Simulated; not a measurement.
# YMo7: the cost of one run

Computed with an electronic-structure code (DFT PBE, scalar-relativistic, plane waves, PAW, unless a step's input says otherwise).

## (1) The structure to begin with

The structure is cubic, space group Fm-3m (No. 225). The conventional cell has a = 8.306 Å, b = 8.306 Å, c = 8.306 Å, α = 90.00°, β = 90.00°, γ = 90.00°. Around Y (site symmetry m-3m) lie 12 Mo at 2.94 Å. Mo (site symmetry m-3m) is surrounded by 12 Mo at 2.94 Å. Mo (site symmetry mmm) is surrounded by 2 Y at 2.94 Å and 10 Mo at 2.94 Å.

Structure file:

```cif
data_structure
_symmetry_space_group_name_H-M 'Fm-3m'
_symmetry_Int_Tables_number 225
_cell_length_a 8.3063
_cell_length_b 8.3063
_cell_length_c 8.3063
_cell_angle_alpha 90.000
_cell_angle_beta 90.000
_cell_angle_gamma 90.000
_cell_volume 573.09
loop_
_atom_site_label
_atom_site_type_symbol
_atom_site_symmetry_multiplicity
_atom_site_Wyckoff_symbol
_atom_site_fract_x
_atom_site_fract_y
_atom_site_fract_z
_atom_site_occupancy
Y1 Y 4 b 0.50000 0.00000 0.00000 1
Mo1 Mo 4 a 0.00000 0.00000 0.00000 1
Mo2 Mo 24 d 0.75000 0.00000 0.75000 1
```

A structure generator made this guess: species swapped into a database cell of LiPt7 (Fm-3m, No. 225), with Y on the Li sites and Mo on the Pt sites. The dimensions are guesses.

## (2) Probe: one point on a coarse mesh

input.yaml reads:

```yaml
crystal:
  lattice:
    - [0.0, 4.1531502, 4.1531502]
    - [4.1531502, 0.0, 4.1531502]
    - [4.1531502, 4.1531502, 0.0]
  atoms:
    - { symbol: "Y", position: [0.5, 0.5, 0.5] }
    - { symbol: Mo, position: [0.0, 0.0, 0.0] }
    - { symbol: Mo, position: [0.0, 0.5, 0.0] }
    - { symbol: Mo, position: [0.5, 0.0, 0.0] }
    - { symbol: Mo, position: [0.0, 0.5, 0.5] }
    - { symbol: Mo, position: [0.5, 0.0, 0.5] }
    - { symbol: Mo, position: [0.0, 0.0, 0.5] }
    - { symbol: Mo, position: [0.5, 0.5, 0.0] }
basis:
  ecutwfc: 420
kpoints:
  mp_grid: { grid: [4, 4, 4] }
hamiltonian:
  xc: pbe
scf:
  occupations: { method: gaussian, width: 0.1 }
  lower_state_search: "off"
output:
  forces: true
  stress: true
  eigenvalues: true
```

Started as:

```bash
> dft run input.yaml --threads 1 --pin off --max-ram 2560MiB --backend cpu --events-out ev --progress --plain --runs-dir out
```

What time and memory should one allow on 1 thread of Intel Xeon Platinum 8488C (Sapphire Rapids), shared host?

About 2.1 s, with a peak of 0.48 GiB.
